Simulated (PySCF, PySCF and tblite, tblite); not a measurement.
# C₅H₃N₃O: telling isomers apart by computed NMR, part 2 of 4

PySCF and tblite. Atoms count from 0. The steps go on from the part before.

## 10. GFN2-xTB relaxation, isomer C, conformer 1

What the job is given:

```
{"job": {"xc": "GFN2-xTB", "basis": "xTB", "kind": "relax"}, "charge": 0, "multiplicity": 1}
C      3.410400     1.102500     0.132900
C      2.372800     0.504200     0.210700
C      1.154500    -0.189900     0.302200
N     -0.038900     0.294000     0.135000
C     -0.841000    -0.800800     0.336300
N     -2.206700    -0.826700     0.235300
C     -2.846000     0.262900     0.131900
N     -0.155700    -1.884600     0.609300
O      1.135500    -1.507700     0.595300
H      4.315800     1.629100     0.063500
H     -2.386700     1.270300     0.148600
H     -3.921000     0.186500     0.025500
```

The program printed:

```text
step      E/eV     max force
  0    -678.40884    0.565
  1    -678.41359    0.388
  2    -678.41564    0.120
  3    -678.41584    0.044
  4    -678.41593    0.085
  5    -678.41606    0.052
  6    -678.41615    0.029
  7    -678.41624    0.028
  8    -678.41630    0.027
  9    -678.41639    0.028
 10    -678.41650    0.040
 11    -678.41666    0.052
 12    -678.41686    0.054
 13    -678.41709    0.050
 14    -678.41742    0.053
 15    -678.41802    0.079
 16    -678.41898    0.123
 17    -678.42010    0.139
 18    -678.42115    0.074
 19    -678.42155    0.078
 20    -678.42188    0.086
 21    -678.42223    0.077
 22    -678.42390    0.101
 23    -678.42463    0.119
 24    -678.42614    0.139
 25    -678.42805    0.118
 26    -678.42898    0.094
 27    -678.42954    0.085
 28    -678.43007    0.069
 29    -678.43042    0.052
 30    -678.43082    0.044
 31    -678.43106    0.056
 32    -678.43138    0.049
 33    -678.43157    0.038
 34    -678.43173    0.041
 35    -678.43190    0.041
 36    -678.43220    0.069
 37    -678.43263    0.086
 38    -678.43311    0.073
 39    -678.43356    0.046
 40    -678.43398    0.056
 41    -678.43441    0.070
 42    -678.43479    0.065
 43    -678.43511    0.059
 44    -678.43537    0.034
 45    -678.43550    0.024
 46    -678.43556    0.023
 47    -678.43563    0.019
 48    -678.43568    0.018
 49    -678.43574    0.020
 50    -678.43580    0.023
 51    -678.43586    0.021
 52    -678.43592    0.022
 53    -678.43598    0.024
 54    -678.43606    0.026
 55    -678.43618    0.042
 56    -678.43630    0.042
 57    -678.43641    0.040
 58    -678.43648    0.019
 59    -678.43652    0.019
 60    -678.43655    0.012
 61    -678.43657    0.012
 62    -678.43658    0.012
 63    -678.43660    0.012
 64    -678.43663    0.012
 65    -678.43666    0.010
 66    -678.43668    0.015
 67    -678.43669    0.033
 68    -678.43671    0.020
 69    -678.43673    0.015
 70    -678.43681    0.016
 71    -678.43684    0.017
 72    -678.43686    0.014
 73    -678.43687    0.011
 74    -678.43688    0.009
 75    -678.43689    0.009
 76    -678.43690    0.009
 77    -678.43691    0.010
 78    -678.43693    0.009
 79    -678.43694    0.007
 80    -678.43694    0.002
```

Hardware: 1 thread of Arm Neoverse V2, shared host.

Relaxing gained 0.028 eV and moved the atoms by 0.26 Å on average (rms).

## 11. Shieldings, isomer C, conformer 1: WP04/pcSseg-1 in tetrahydrofuran

What the job is given:

```
{"job": {"xc": "WP04", "basis": "pcSseg-1", "solvent": "tetrahydrofuran", "kind": "nmr", "pop": false}, "charge": 0, "multiplicity": 1}
C      3.487282     1.046739     0.088784
C      2.429354     0.486953     0.178910
C      1.189060    -0.165283     0.284615
N      0.028166     0.295049    -0.083706
C     -0.818317    -0.732003     0.237325
N     -2.142202    -0.740895    -0.073373
C     -2.918903     0.215047     0.164874
N     -0.197185    -1.756678     0.773652
O      1.105736    -1.395057     0.819564
H      4.410748     1.538869     0.007333
H     -2.644736     1.114135     0.719010
H     -3.935998     0.133132    -0.190537
```

The program printed:

```text
coarse grid: 11568 points
cycle   1  E = -440.8141527958  dE =  1.826e+00  |g| = 8.753e-01  |ddm| = 3.721e+00
cycle   2  E = -440.5938103241  dE =  2.203e-01  |g| = 1.375e+00  |ddm| = 1.826e+00
cycle   3  E = -440.9487959753  dE = -3.550e-01  |g| = 2.405e-01  |ddm| = 1.130e+00
cycle   4  E = -440.9594813522  dE = -1.069e-02  |g| = 1.125e-01  |ddm| = 2.523e-01
cycle   5  E = -440.9621121360  dE = -2.631e-03  |g| = 3.430e-02  |ddm| = 9.835e-02
cycle   6  E = -440.9623549274  dE = -2.428e-04  |g| = 1.224e-02  |ddm| = 3.225e-02
cycle   7  E = -440.9623890477  dE = -3.412e-05  |g| = 4.155e-03  |ddm| = 1.120e-02
cycle   8  E = -440.9623924851  dE = -3.437e-06  |g| = 1.514e-03  |ddm| = 3.605e-03
final grid: 116344 points
cycle   9  E = -441.0538066664  dE = -4.643e-05  |g| = 8.458e-03  |ddm| = 7.128e-02
cycle  10  E = -441.0537786618  dE =  2.800e-05  |g| = 1.513e-02  |ddm| = 1.555e-02
cycle  11  E = -441.0538196424  dE = -4.098e-05  |g| = 2.296e-03  |ddm| = 1.001e-02
cycle  12  E = -441.0538206713  dE = -1.029e-06  |g| = 6.060e-04  |ddm| = 1.884e-03
cycle  13  E = -441.0538207442  dE = -7.295e-08  |g| = 2.457e-04  |ddm| = 6.234e-04
cycle  14  E = -441.0538207559  dE = -1.171e-08  |g| = 1.014e-04  |ddm| = 2.400e-04
cycle  15  E = -441.0538207581  dE = -2.158e-09  |g| = 2.989e-05  |ddm| = 9.168e-05
cycle  16  E = -441.0538207583  dE = -1.841e-10  |g| = 1.001e-05  |ddm| = 2.813e-05
converged SCF energy = -441.0538207583

GIAO shielding tensors (ppm)
atom      isotropic    diamagn.    paramagn.     s11        s22        s33       span
  0 C       79.105     256.466    -177.361     11.630     22.558    203.126    191.496
  1 C      108.167     240.578    -132.411     14.736     18.042    291.723    276.987
  2 C        3.703     259.545    -255.842    -68.620      7.925     71.805    140.424
  3 N      -29.650     334.218    -363.868   -202.504    -54.833    168.387    370.891
  4 C       -6.988     252.721    -259.709    -91.174      2.198     68.013    159.186
  5 N      -93.830     329.273    -423.103   -385.710   -111.468    215.688    601.398
  6 C        2.555     253.844    -251.288    -88.315    -30.081    126.063    214.378
  7 N     -126.992     321.801    -448.793   -318.615   -116.419     54.058    372.673
  8 O      -94.070     402.045    -496.115   -257.893   -102.616     78.300    336.193
  9 H       28.247      33.148      -4.901     24.249     24.801     35.693     11.444
 10 H       23.864      30.982      -7.118     21.039     23.527     27.027      5.989
 11 H       24.020      26.600      -2.580     22.947     23.614     25.499      2.552
```

It took 17 s on 1 thread of Arm Neoverse V2, shared host.

This run: HOMO -8.88 eV, LUMO -4.26 eV; dipole 4.09 D.

## 12. Single-point energy, isomer C, conformer 1: B3LYP/def2-SVP in tetrahydrofuran

The job, as its differences from that of step 11:

```diff
@@ -1,2 +1,2 @@
-{"job": {"xc": "WP04", "basis": "pcSseg-1", "solvent": "tetrahydrofuran", "kind": "nmr", "pop": false}, "charge": 0, "multiplicity": 1}
+{"job": {"xc": "B3LYP", "basis": "def2-SVP", "solvent": "tetrahydrofuran", "kind": "sp"}, "charge": 0, "multiplicity": 1}
 C      3.487282     1.046739     0.088784
```

The program printed:

```text
coarse grid: 11568 points
cycle   1  E = -431.1923065884  dE =  1.845e+00  |g| = 6.087e-01  |ddm| = 4.567e+00
cycle   2  E = -431.1198425688  dE =  7.246e-02  |g| = 8.584e-01  |ddm| = 1.331e+00
cycle   3  E = -431.2650552919  dE = -1.452e-01  |g| = 1.422e-01  |ddm| = 7.487e-01
cycle   4  E = -431.2685276339  dE = -3.472e-03  |g| = 7.419e-02  |ddm| = 1.698e-01
cycle   5  E = -431.2697991971  dE = -1.272e-03  |g| = 1.863e-02  |ddm| = 6.965e-02
cycle   6  E = -431.2698756388  dE = -7.644e-05  |g| = 5.831e-03  |ddm| = 2.130e-02
cycle   7  E = -431.2698837253  dE = -8.087e-06  |g| = 1.805e-03  |ddm| = 6.299e-03
final grid: 116344 points
cycle   8  E = -431.3471384759  dE = -2.706e-05  |g| = 6.434e-03  |ddm| = 3.300e-02
cycle   9  E = -431.3471182722  dE =  2.020e-05  |g| = 1.181e-02  |ddm| = 1.447e-02
cycle  10  E = -431.3471470815  dE = -2.881e-05  |g| = 1.441e-03  |ddm| = 9.764e-03
cycle  11  E = -431.3471475356  dE = -4.542e-07  |g| = 2.949e-04  |ddm| = 1.375e-03
cycle  12  E = -431.3471475519  dE = -1.632e-08  |g| = 1.401e-04  |ddm| = 3.729e-04
cycle  13  E = -431.3471475560  dE = -4.034e-09  |g| = 5.142e-05  |ddm| = 1.390e-04
cycle  14  E = -431.3471475566  dE = -5.884e-10  |g| = 1.243e-05  |ddm| = 5.185e-05
converged SCF energy = -431.3471475566
```

Wall time 6.4 s (1 thread of Arm Neoverse V2, shared host).

In short: HOMO -7.25 eV, LUMO -2.05 eV; dipole 3.64 D.

## 13. Averages, isomer C: properties at WP04/pcSseg-1 in tetrahydrofuran

What the job is given:

```
{"job": {"study": "conf", "smiles": "C#Cc1nc(N=C)no1", "search": {"seed": 9775, "n_embed": 90, "ff_keep": 18, "window": 2.5, "nmax": 4, "temps": [250, 298.15, 350], "t_ref": 298.15, "order": 0.001}, "level": {"nmr": {"xc": "WP04", "basis": "pcSseg-1", "solvent": "tetrahydrofuran"}, "sp": {"xc": "B3LYP", "basis": "def2-SVP", "solvent": "tetrahydrofuran"}}, "kind": "conf"}, "charge": 0, "multiplicity": 1}
C      3.487282     1.046739     0.088784
C      2.429354     0.486953     0.178910
C      1.189060    -0.165283     0.284615
N      0.028166     0.295049    -0.083706
C     -0.818317    -0.732003     0.237325
N     -2.142202    -0.740895    -0.073373
C     -2.918903     0.215047     0.164874
N     -0.197185    -1.756678     0.773652
O      1.105736    -1.395057     0.819564
H      4.410748     1.538869     0.007333
H     -2.644736     1.114135     0.719010
H     -3.935998     0.133132    -0.190537
```

The program printed:

```text
conformer  sym    E(xTB)   E(DFT)   G(298.15 K)  weight  dipole/D
    1     C1      0.000    0.000    0.000   1.0000    3.640

mean shielding (ppm) by class
class atoms           250 K   298.15 K      350 K
  0 C  0             79.105     79.105     79.105
  1 C  1            108.167    108.167    108.167
  2 C  2              3.703      3.703      3.703
  3 N  3             -29.65     -29.65     -29.65
  4 C  4             -6.988     -6.988     -6.988
  5 N  5             -93.83     -93.83     -93.83
  6 C  6              2.555      2.555      2.555
  7 N  7           -126.992   -126.992   -126.992
  8 O  8             -94.07     -94.07     -94.07
  9 H  9             28.247     28.247     28.247
 10 H  10            23.864     23.864     23.864
 11 H  11             24.02      24.02      24.02
```

The search (ETKDG, MMFF94s, GFN2-xTB) embedded 90 structures, kept 1 distinct ones after the force field and 1 after xTB; 1 was carried on (window 2.5 kcal/mol at the search's own energies). Energies: B3LYP/def2-SVP in tetrahydrofuran with D3(BJ).

The conformers at 298 K:

```csv
no.,group,mirror pair,ΔE xTB,ΔE DFT,ΔG,weight (%),μ (D),N3–C4–N5–C6 (°),"A, B, C (GHz)"
1,C1,yes,0.00,0.00,0.00,100.0,3.64,-49,"5.20, 1.05, 0.88"
```

Energies in kcal/mol. ΔG holds xTB vibrations and rotation, symmetry numbers and mirror pairs.

Shifts against references run at the same level (1H TMS 31.98, 13C TMS 175.8 ppm of shielding), by class of atoms, at 298 K:

```
atoms                                          environment     average
   C4                     aromatic carbon bearing nitrogen       182.8
   C6                                           C=N carbon       173.2
   C2  substituted aromatic carbon next to the ring oxygen       172.1
   C0                               terminal alkyne carbon        96.7
   C1                                        alkyne carbon        67.6
  H10                             hydrogen on a C=N carbon        8.12
  H11                             hydrogen on a C=N carbon        7.96
   H9                 hydrogen on a terminal alkyne carbon        3.73
   N7                   pyridine-type nitrogen of an azole  -127.0 (σ)
   N5                                       imine nitrogen   -93.8 (σ)
   N3                   pyridine-type nitrogen of an azole   -29.6 (σ)
   O8                                 aromatic ring oxygen   -94.1 (σ)
```

Effective distances for nuclear Overhauser effects, ⟨r⁻⁶⟩^(−1/6) over all pairs of two classes (Å): H10···H11 1.86.

## 14. GFN2-xTB relaxation, isomer D, conformer 1

What the job is given:

```
{"job": {"xc": "GFN2-xTB", "basis": "xTB", "kind": "relax"}, "charge": 0, "multiplicity": 1}
C     -3.505300     0.734500     0.092200
C     -2.434800     0.198400     0.016200
C     -1.156900    -0.387000    -0.056100
N     -0.942200    -1.641600    -0.383900
O      0.394800    -1.798400    -0.334700
C      0.911400    -0.616000     0.029100
N      2.272200    -0.517700     0.105300
C      2.797400     0.532600     0.587000
N     -0.008600     0.292300     0.212400
H     -4.450000     1.187300     0.152100
H      2.227700     1.387400     0.999400
H      3.880100     0.571300     0.590600
```

The program printed:

```text
step      E/eV     max force
  0    -678.45117    0.546
  1    -678.45645    0.321
  2    -678.45832    0.172
  3    -678.45860    0.048
  4    -678.45872    0.059
  5    -678.45886    0.096
  6    -678.45900    0.034
  7    -678.45908    0.036
  8    -678.45918    0.037
  9    -678.45930    0.043
 10    -678.45948    0.048
 11    -678.45976    0.063
 12    -678.46014    0.069
 13    -678.46061    0.079
 14    -678.46124    0.082
 15    -678.46226    0.100
 16    -678.46381    0.132
 17    -678.46564    0.137
 18    -678.46728    0.096
 19    -678.46811    0.086
 20    -678.46844    0.086
 21    -678.46891    0.137
 22    -678.46968    0.090
 23    -678.47130    0.090
 24    -678.47212    0.101
 25    -678.47378    0.113
 26    -678.47511    0.100
 27    -678.47598    0.087
 28    -678.47660    0.067
 29    -678.47704    0.055
 30    -678.47764    0.043
 31    -678.47786    0.046
 32    -678.47830    0.048
 33    -678.47851    0.045
 34    -678.47868    0.044
 35    -678.47887    0.042
 36    -678.47919    0.061
 37    -678.47964    0.077
 38    -678.48016    0.062
 39    -678.48063    0.056
 40    -678.48108    0.054
 41    -678.48155    0.067
 42    -678.48207    0.063
 43    -678.48249    0.044
 44    -678.48266    0.039
 45    -678.48271    0.036
 46    -678.48281    0.024
 47    -678.48286    0.020
 48    -678.48293    0.023
 49    -678.48297    0.018
 50    -678.48301    0.013
 51    -678.48304    0.015
 52    -678.48307    0.015
 53    -678.48311    0.019
 54    -678.48317    0.026
 55    -678.48328    0.029
 56    -678.48342    0.033
 57    -678.48352    0.029
 58    -678.48358    0.020
 59    -678.48362    0.014
 60    -678.48366    0.015
 61    -678.48369    0.013
 62    -678.48371    0.012
 63    -678.48372    0.012
 64    -678.48374    0.016
 65    -678.48376    0.014
 66    -678.48378    0.014
 67    -678.48379    0.020
 68    -678.48379    0.023
 69    -678.48381    0.010
 70    -678.48383    0.020
 71    -678.48384    0.021
 72    -678.48386    0.012
 73    -678.48387    0.010
 74    -678.48388    0.013
 75    -678.48389    0.012
 76    -678.48390    0.008
 77    -678.48390    0.006
 78    -678.48390    0.007
 79    -678.48391    0.006
 80    -678.48391    0.005
 81    -678.48391    0.004
```

Relaxing gained 0.033 eV and moved the atoms by 0.24 Å on average (rms).

GFN2-xTB relaxation, isomer D, conformer 2:

What the job is given:

```
{"job": {"xc": "GFN2-xTB", "basis": "xTB", "kind": "relax"}, "charge": 0, "multiplicity": 1}
C      3.705500     0.323300     0.859000
C      2.555400     0.217200     0.478300
C      1.225000     0.075100     0.056100
N      0.919200    -0.100400    -1.240200
O     -0.475500    -0.192000    -1.195600
C     -0.878000    -0.021400     0.111100
N     -2.177100    -0.053000     0.480000
C     -2.982600     0.532700    -0.324400
N      0.169300     0.139100     0.911800
H      4.699700     0.424600     1.195800
H     -2.689300     1.040700    -1.260700
H     -4.070400     0.533600    -0.097200
```

The program printed:

```text
step      E/eV     max force
  0    -678.23179    2.781
  1    -678.32040    4.535
  2    -678.35468    3.135
  3    -678.42266    0.858
  4    -678.43386    0.347
  5    -678.43690    0.187
  6    -678.44017    0.169
  7    -678.44402    0.173
  8    -678.44649    0.139
  9    -678.44884    0.116
 10    -678.45049    0.130
 11    -678.45229    0.136
 12    -678.45476    0.163
 13    -678.45828    0.181
 14    -678.46185    0.180
 15    -678.46432    0.140
 16    -678.46569    0.090
 17    -678.46661    0.097
 18    -678.46736    0.104
 19    -678.46788    0.083
 20    -678.46825    0.057
 21    -678.46854    0.050
 22    -678.46881    0.073
 23    -678.46909    0.075
 24    -678.46941    0.061
 25    -678.46979    0.068
 26    -678.47021    0.060
 27    -678.47065    0.052
 28    -678.47111    0.059
 29    -678.47158    0.060
 30    -678.47200    0.056
 31    -678.47235    0.047
 32    -678.47264    0.051
 33    -678.47288    0.053
 34    -678.47304    0.039
 35    -678.47304    0.039
 36    -678.47308    0.027
 37    -678.47312    0.025
 38    -678.47312    0.041
 39    -678.47314    0.021
 40    -678.47316    0.017
 41    -678.47319    0.021
 42    -678.47321    0.015
 43    -678.47323    0.013
 44    -678.47325    0.022
 45    -678.47328    0.023
 46    -678.47330    0.012
 47    -678.47331    0.010
 48    -678.47333    0.012
 49    -678.47333    0.010
 50    -678.47334    0.007
 51    -678.47334    0.006
 52    -678.47335    0.007
 53    -678.47335    0.007
 54    -678.47336    0.006
 55    -678.47336    0.008
 56    -678.47337    0.009
 57    -678.47337    0.010
 58    -678.47338    0.009
 59    -678.47338    0.006
 60    -678.47339    0.007
 61    -678.47340    0.007
 62    -678.47340    0.006
 63    -678.47341    0.005
 64    -678.47341    0.004
 65    -678.47341    0.004
```

The energy fell by 0.242 eV, and the atoms moved 0.12 Å (root mean square).

## 15. Shieldings, isomer D, conformer 1: WP04/pcSseg-1 in tetrahydrofuran

What the job is given:

```
{"job": {"xc": "WP04", "basis": "pcSseg-1", "solvent": "tetrahydrofuran", "kind": "nmr", "pop": false}, "charge": 0, "multiplicity": 1}
C     -3.564616     0.702380     0.017439
C     -2.480324     0.190171    -0.012908
C     -1.188144    -0.367093    -0.044801
N     -0.947601    -1.649966    -0.153195
O      0.403138    -1.762030    -0.155490
C      0.888800    -0.516554    -0.026122
N      2.226452    -0.320174    -0.120522
C      2.867049     0.486051     0.600277
N     -0.051235     0.384144     0.047502
H     -4.520886     1.133526     0.041627
H      2.438856     1.035357     1.438284
H      3.914511     0.627421     0.377412
```

The program printed:

```text
coarse grid: 11568 points
cycle   1  E = -440.8136717195  dE =  1.832e+00  |g| = 8.862e-01  |ddm| = 3.720e+00
cycle   2  E = -440.6074031116  dE =  2.063e-01  |g| = 1.363e+00  |ddm| = 1.582e+00
cycle   3  E = -440.9551229297  dE = -3.477e-01  |g| = 2.178e-01  |ddm| = 9.417e-01
cycle   4  E = -440.9630734708  dE = -7.951e-03  |g| = 1.097e-01  |ddm| = 2.148e-01
cycle   5  E = -440.9654479719  dE = -2.375e-03  |g| = 3.399e-02  |ddm| = 9.182e-02
cycle   6  E = -440.9656841979  dE = -2.362e-04  |g| = 1.130e-02  |ddm| = 3.114e-02
cycle   7  E = -440.9657126596  dE = -2.846e-05  |g| = 4.193e-03  |ddm| = 1.073e-02
cycle   8  E = -440.9657161963  dE = -3.537e-06  |g| = 1.518e-03  |ddm| = 3.410e-03
final grid: 116344 points
cycle   9  E = -441.0571205876  dE = -4.885e-05  |g| = 8.866e-03  |ddm| = 6.498e-02
cycle  10  E = -441.0570819825  dE =  3.861e-05  |g| = 1.690e-02  |ddm| = 1.575e-02
cycle  11  E = -441.0571349066  dE = -5.292e-05  |g| = 2.400e-03  |ddm| = 1.033e-02
cycle  12  E = -441.0571360778  dE = -1.171e-06  |g| = 8.261e-04  |ddm| = 2.180e-03
cycle  13  E = -441.0571362303  dE = -1.525e-07  |g| = 2.561e-04  |ddm| = 7.031e-04
cycle  14  E = -441.0571362441  dE = -1.378e-08  |g| = 8.584e-05  |ddm| = 2.191e-04
cycle  15  E = -441.0571362458  dE = -1.667e-09  |g| = 2.156e-05  |ddm| = 8.071e-05
cycle  16  E = -441.0571362458  dE = -6.753e-11  |g| = 1.105e-05  |ddm| = 1.966e-05
converged SCF energy = -441.0571362458

GIAO shielding tensors (ppm)
atom      isotropic    diamagn.    paramagn.     s11        s22        s33       span
  0 C       83.223     256.508    -173.285     15.088     23.815    210.766    195.678
  1 C      106.449     240.825    -134.377     12.355     14.460    292.531    280.176
  2 C       10.863     255.326    -244.463    -85.429     30.297     87.720    173.149
  3 N     -155.501     322.500    -478.001   -372.466   -128.650     34.614    407.080
  4 O      -62.973     402.429    -465.402   -172.311   -109.264     92.656    264.967
  5 C      -12.918     255.344    -268.263    -73.093    -19.301     53.638    126.732
  6 N      -88.340     330.378    -418.719   -361.266   -103.262    199.507    560.772
  7 C        0.848     254.051    -253.202    -85.964    -37.524    126.034    211.998
  8 N      -10.922     333.676    -344.598   -154.344    -54.266    175.844    330.188
  9 H       28.560      33.181      -4.621     24.449     24.894     36.338     11.889
 10 H       23.738      30.952      -7.214     20.983     23.436     26.795      5.812
 11 H       24.059      26.601      -2.542     22.895     23.632     25.650      2.756
```

Wall time 17 s (1 thread of Arm Neoverse V2, shared host).

Key values: HOMO -9.01 eV, LUMO -4.36 eV; dipole 4.15 D.

## 16. Single-point energy, isomer D, conformer 1: B3LYP/def2-SVP in tetrahydrofuran

The job, as its differences from that of step 15:

```diff
@@ -1,2 +1,2 @@
-{"job": {"xc": "WP04", "basis": "pcSseg-1", "solvent": "tetrahydrofuran", "kind": "nmr", "pop": false}, "charge": 0, "multiplicity": 1}
+{"job": {"xc": "B3LYP", "basis": "def2-SVP", "solvent": "tetrahydrofuran", "kind": "sp"}, "charge": 0, "multiplicity": 1}
 C     -3.564616     0.702380     0.017439
```

The program printed:

```text
coarse grid: 11568 points
cycle   1  E = -431.1904187541  dE =  1.853e+00  |g| = 6.264e-01  |ddm| = 4.563e+00
cycle   2  E = -431.1207452400  dE =  6.967e-02  |g| = 8.667e-01  |ddm| = 1.399e+00
cycle   3  E = -431.2702867547  dE = -1.495e-01  |g| = 1.133e-01  |ddm| = 7.637e-01
cycle   4  E = -431.2721520558  dE = -1.865e-03  |g| = 6.535e-02  |ddm| = 1.432e-01
cycle   5  E = -431.2730663683  dE = -9.143e-04  |g| = 1.925e-02  |ddm| = 6.140e-02
cycle   6  E = -431.2731490128  dE = -8.264e-05  |g| = 5.596e-03  |ddm| = 2.159e-02
cycle   7  E = -431.2731566188  dE = -7.606e-06  |g| = 1.632e-03  |ddm| = 6.171e-03
final grid: 116344 points
cycle   8  E = -431.3502663133  dE = -2.931e-05  |g| = 6.334e-03  |ddm| = 3.139e-02
cycle   9  E = -431.3502508370  dE =  1.548e-05  |g| = 1.096e-02  |ddm| = 1.310e-02
cycle  10  E = -431.3502746010  dE = -2.376e-05  |g| = 1.074e-03  |ddm| = 8.272e-03
cycle  11  E = -431.3502748474  dE = -2.464e-07  |g| = 2.790e-04  |ddm| = 1.079e-03
cycle  12  E = -431.3502748614  dE = -1.402e-08  |g| = 1.424e-04  |ddm| = 3.793e-04
cycle  13  E = -431.3502748658  dE = -4.363e-09  |g| = 4.285e-05  |ddm| = 1.578e-04
cycle  14  E = -431.3502748662  dE = -4.413e-10  |g| = 9.824e-06  |ddm| = 5.096e-05
converged SCF energy = -431.3502748662
```

Run time: 6.4 s. Hardware: 1 thread of Arm Neoverse V2, shared host.

In short: HOMO -7.39 eV, LUMO -2.16 eV; dipole 3.74 D.

(Part 2 of 4 ends here.)
